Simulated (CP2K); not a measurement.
# C2H5BO2 (SMILES C=COBO) at GFN2-xTB

Aim: the energy change on altering one bond length of C2H5BO2 at GFN2-xTB, from 2 runs. 

The results are computed with CP2K 2026.2.

3 further runs of the same task are left out: 1 that didn't finish, 2 set aside as unsound or not needed.

## (1) The molecule

The species is C2H5BO2 (10 atoms), meant as a singlet with charge 0. SMILES: `C=COBO`. Geometry: relaxed at GFN2-xTB. This is one conformer, not always the lowest.

Bond lengths: C1–C2 1.322 Å, C2–O3 1.356 Å, O3–B4 1.361 Å, B4–O5 1.339 Å, C1–H6 1.074 Å, C1–H7 1.075 Å, C2–H8 1.085 Å, B4–H9 1.174 Å, O5–H10 0.959 Å. Some angles: C1–C2–O3 126.3°, C2–O3–B4 126.9°, O3–B4–O5 118.2°, C1–C2–H8 122.1°, O3–C2–H8 111.5°, C2–C1–H6 120.8°, C2–C1–H7 121.7°, O3–B4–H9 124.0°, O5–B4–H9 117.7°, B4–O5–H10 114.7°.

## (2) Energy and forces at GFN2-xTB

The input, qs.inp:

```
&GLOBAL
  PROJECT qs
  RUN_TYPE ENERGY_FORCE
  PRINT_LEVEL MEDIUM
&END GLOBAL

&FORCE_EVAL
  METHOD Quickstep
  &DFT
    CHARGE 0
    MULTIPLICITY 1
    # Quickstep
    &QS
      METHOD XTB
      EPS_DEFAULT 1.0E-10
      &XTB
        GFN_TYPE TBLITE
        &TBLITE
          METHOD GFN2
        &END TBLITE
        CHECK_ATOMIC_CHARGES F
      &END XTB
    &END QS
    &POISSON
      PERIODIC NONE
      POISSON_SOLVER ANALYTIC
    &END POISSON
    # self-consistent field
    &SCF
      SCF_GUESS ATOMIC
      EPS_SCF 1.0E-07
      MAX_SCF 150
      ADDED_MOS 8
      &DIAGONALIZATION
        ALGORITHM STANDARD
      &END DIAGONALIZATION
      &MIXING
        METHOD DIRECT_P_MIXING
        ALPHA 0.4
      &END MIXING
      &SMEAR ON
        METHOD FERMI_DIRAC
        ELECTRONIC_TEMPERATURE [K] 300
      &END SMEAR
    &END SCF
    &PRINT
      &MOMENTS
        PERIODIC F
        REFERENCE COM
        MAX_MOMENT 1
      &END MOMENTS
      &MO ON
        ENERGIES T
        OCCUPATION_NUMBERS T
        NDIGITS 6
        &EACH
          QS_SCF 0
        &END EACH
        ADD_LAST NUMERIC
      &END MO
      &HIRSHFELD OFF
      &END HIRSHFELD
    &END PRINT
  &END DFT
  # structure
  &SUBSYS
    # box in angstrom
    &CELL
      ABC [angstrom] 11.4 11.6 12.4
      PERIODIC NONE
    &END CELL
    &COORD
      C      0.013210    -0.879710     1.523240
      C      0.830180    -0.597730     0.523530
      O      0.605090     0.298000    -0.469300
      B     -0.590360     0.591270    -1.049860
      O     -0.634610     1.592350    -1.938580
      H      0.296610    -1.584830     2.281600
      H     -0.952240    -0.414750     1.611750
      H      1.814310    -1.046870     0.438770
      H     -1.580720    -0.007690    -0.852060
      H      0.198530     2.049970    -2.069110
    &END COORD
    &TOPOLOGY
      &CENTER_COORDINATES
      &END CENTER_COORDINATES
    &END TOPOLOGY
  &END SUBSYS
  # extra output
  &PRINT
    &FORCES ON
    &END FORCES
  &END PRINT
&END FORCE_EVAL
```

Command:

```sh
$ OMP_NUM_THREADS=1 cp2k.psmp -i qs.inp -o qs.out
```

Standard output:

```text
CP2K| version string:                                       CP2K version 2026.2
[...]
 GLOBAL| Method name                                                        CP2K
[...]
 GLOBAL| Run type                                                   ENERGY_FORCE
[...]
                             - Atoms:                                         10
[...]
                             - Spherical basis functions:                     25
[...]
 Number of electrons:                                                         28
[...]
  *** SCF run converged in    17 steps ***
[...]
  Fermi energy:                                                -0.24634723736315
[...]
 TB_DIPOLE| Moment [Debye]          0.87089323      -0.06565996       0.39920239
 TB_DIPOLE| Derivative [a.u.]       0.00000000       0.00000000       0.00000000
[...]
 ENERGY| Total FORCE_EVAL ( QS ) energy [hartree]            -16.251202010437837
 FORCES| Atomic forces [hartree/bohr]
 FORCES|   Atom     x               y               z               |f|
 FORCES|      1  1.53577836E-04  1.61883694E-04  3.23273262E-06   2.23165707E-04
 FORCES|      2  2.51229216E-04 -1.69092155E-04  1.83799697E-04   3.54246530E-04
 FORCES|      3  1.65471253E-04  8.69159386E-05 -7.83440965E-06   1.87073499E-04
 FORCES|      4 -2.74244816E-04 -6.60349067E-05 -1.23011618E-05   2.82351105E-04
 FORCES|      5  1.24851048E-04  1.29786764E-04 -4.17480785E-05   1.84865601E-04
 FORCES|      6  5.22828611E-05 -8.17007692E-05 -9.48157471E-05   1.35641215E-04
 FORCES|      7 -1.29104161E-04 -2.26140156E-05 -8.38691993E-05   1.55606301E-04
 FORCES|      8 -3.50060352E-04  8.04005463E-05  5.94788447E-06   3.59223991E-04
 FORCES|      9  1.59556515E-04  9.47504650E-05 -1.09347138E-05   1.85891097E-04
 FORCES|     10 -1.53559399E-04 -2.14295561E-04  5.85229964E-05   2.70051880E-04
 FORCES| Sum     7.02020907E-18  2.59937471E-17 -6.58991633E-17
 FORCES| Total atomic force                                       7.11874845E-17
[...]
```

Run time: 0.44 s. Hardware: 1 thread of Arm Neoverse N1, shared host; peak memory 0.14 GiB.

## (3) The distorted shape at the same level

The input, molecule.inp:

```
&global
    project molecule
    run_type ENERGY_FORCE
    print_level MEDIUM
&end global
&force_eval
    method QUICKSTEP
    &dft
        charge 0
        multiplicity 1
        &qs
            method XTB
            eps_default 1.0E-10
            &xtb
                gfn_type TBLITE
                &tblite
                    method GFN2
                &end tblite
                check_atomic_charges F
            &end xtb
        &end qs
        &poisson
            periodic NONE
            poisson_solver ANALYTIC
        &end poisson
        &scf
            scf_guess ATOMIC
            eps_scf 1.0E-07
            max_scf 150
            added_mos 8
            &diagonalization
                algorithm STANDARD
            &end diagonalization
            &mixing
                method DIRECT_P_MIXING
                alpha 0.4
            &end mixing
            &smear ON
                method FERMI_DIRAC
                electronic_temperature [K] 300
            &end smear
        &end scf
        &print
            &moments
                periodic F
                reference COM
                max_moment 1
            &end moments
            &mo ON
                energies T
                occupation_numbers T
                ndigits 6
                &each
                    qs_scf 0
                &end each
                add_last NUMERIC
            &end mo
            &hirshfeld OFF
            &end hirshfeld
        &end print
    &end dft
    &subsys
        &cell
            abc [angstrom] 12.4 11.6 12.4
            periodic NONE
        &end cell
        &coord
            C     -0.970936    -0.430563     1.608001
            C     -0.153966    -0.148583     0.608291
            O     -0.379056     0.747147    -0.384539
            B     -1.574506     1.040417    -0.965099
            O     -1.618756     2.041497    -1.853819
            H     -0.687536    -1.135683     2.366361
            H     -1.936386     0.034397     1.696511
            H      1.814310    -1.046870     0.438770
            H     -2.564866     0.441457    -0.767299
            H     -0.785616     2.499117    -1.984349
        &end coord
        &topology
            &center_coordinates
            &end center_coordinates
        &end topology
    &end subsys
    &print
        &forces ON
        &end forces
    &end print
&end force_eval
```

Command:

```sh
$ OMP_NUM_THREADS=1 cp2k.psmp molecule.inp > molecule.out
```

Standard output:

```text
CP2K| version string:                                       CP2K version 2026.2
[...]
 GLOBAL| Method name                                                        CP2K
[...]
 GLOBAL| Run type                                                   ENERGY_FORCE
[...]
                             - Atoms:                                         10
[...]
                             - Spherical basis functions:                     25
[...]
 Number of electrons:                                                         28
[...]
  *** SCF run converged in    19 steps ***
[...]
  Fermi energy:                                                -0.34371200275831
[...]
 TB_DIPOLE| Moment [Debye]         -0.83697854       0.78027963       0.36165656
 TB_DIPOLE| Derivative [a.u.]       0.00000000       0.00000000       0.00000000
[...]
 ENERGY| Total FORCE_EVAL ( QS ) energy [hartree]            -16.113707583364096
 FORCES| Atomic forces [hartree/bohr]
 FORCES|   Atom     x               y               z               |f|
 FORCES|      1  2.63800164E-02 -9.38388196E-03 -6.90577810E-03   2.88383820E-02
 FORCES|      2  9.67992237E-03  6.75914254E-03 -1.28556234E-02   1.74543392E-02
 FORCES|      3  1.59982463E-02 -2.12537972E-02  1.97336965E-02   3.31222970E-02
 FORCES|      4 -1.69381168E-03  1.08307756E-03 -7.28784729E-03   7.56007758E-03
 FORCES|      5  8.88426116E-04 -2.12762762E-03  3.84458789E-03   4.48296289E-03
 FORCES|      6 -1.01449998E-03 -5.21130526E-04  8.28234298E-04   1.40952449E-03
 FORCES|      7 -1.48515879E-03  2.68129075E-03 -1.65878111E-03   3.48519318E-03
 FORCES|      8 -4.95458074E-02  2.23454504E-02  4.17506336E-03   5.45118091E-02
 FORCES|      9  7.13670655E-04  3.12496246E-04  1.00852173E-03   1.27440017E-03
 FORCES|     10  7.89959206E-05  1.04979824E-04 -8.82073815E-04   8.91804538E-04
 FORCES| Sum    -3.77573407E-17  2.40692882E-17  1.24141149E-16
 FORCES| Total atomic force                                       1.31969588E-16
[...]
```

Wall time 0.46 s (1 thread of Arm Neoverse N1, shared host); peak memory 0.14 GiB.

## (4) Results

At GFN2-xTB:

| quantity | value |
| --- | --- |
| first shape: total energy | -16.25120 Eh |
| first shape: dipole moment (from atomic charges alone) | 0.96 D |
| first shape: HOMO energy | -10.87 eV |
| first shape: LUMO energy | -5.81 eV |
| first shape: HOMO–LUMO gap | 5.06 eV |
| first shape: largest force on an atom | 0.018 eV/Å |
| distorted shape: total energy | -16.11371 Eh |
| distorted shape: dipole moment (from atomic charges alone) | 1.20 D |
| distorted shape: HOMO energy | -10.54 eV |
| distorted shape: LUMO energy | -8.46 eV |
| distorted shape: HOMO–LUMO gap | 2.09 eV |
| distorted shape: largest force on an atom | 2.803 eV/Å |
| energy change with the C2–H8 bond stretched from 1.085 to 2.170 Å | 3.741 eV |

With the C2–H8 bond stretched from 1.085 to 2.170 Å the energy rises by 3.74 eV (361 kJ/mol). The dipole (first shape) comes from point charges on the atoms alone, without atomic dipoles, so it is partial. The dipole (distorted shape) comes from point charges on the atoms alone, without atomic dipoles, so it is partial.
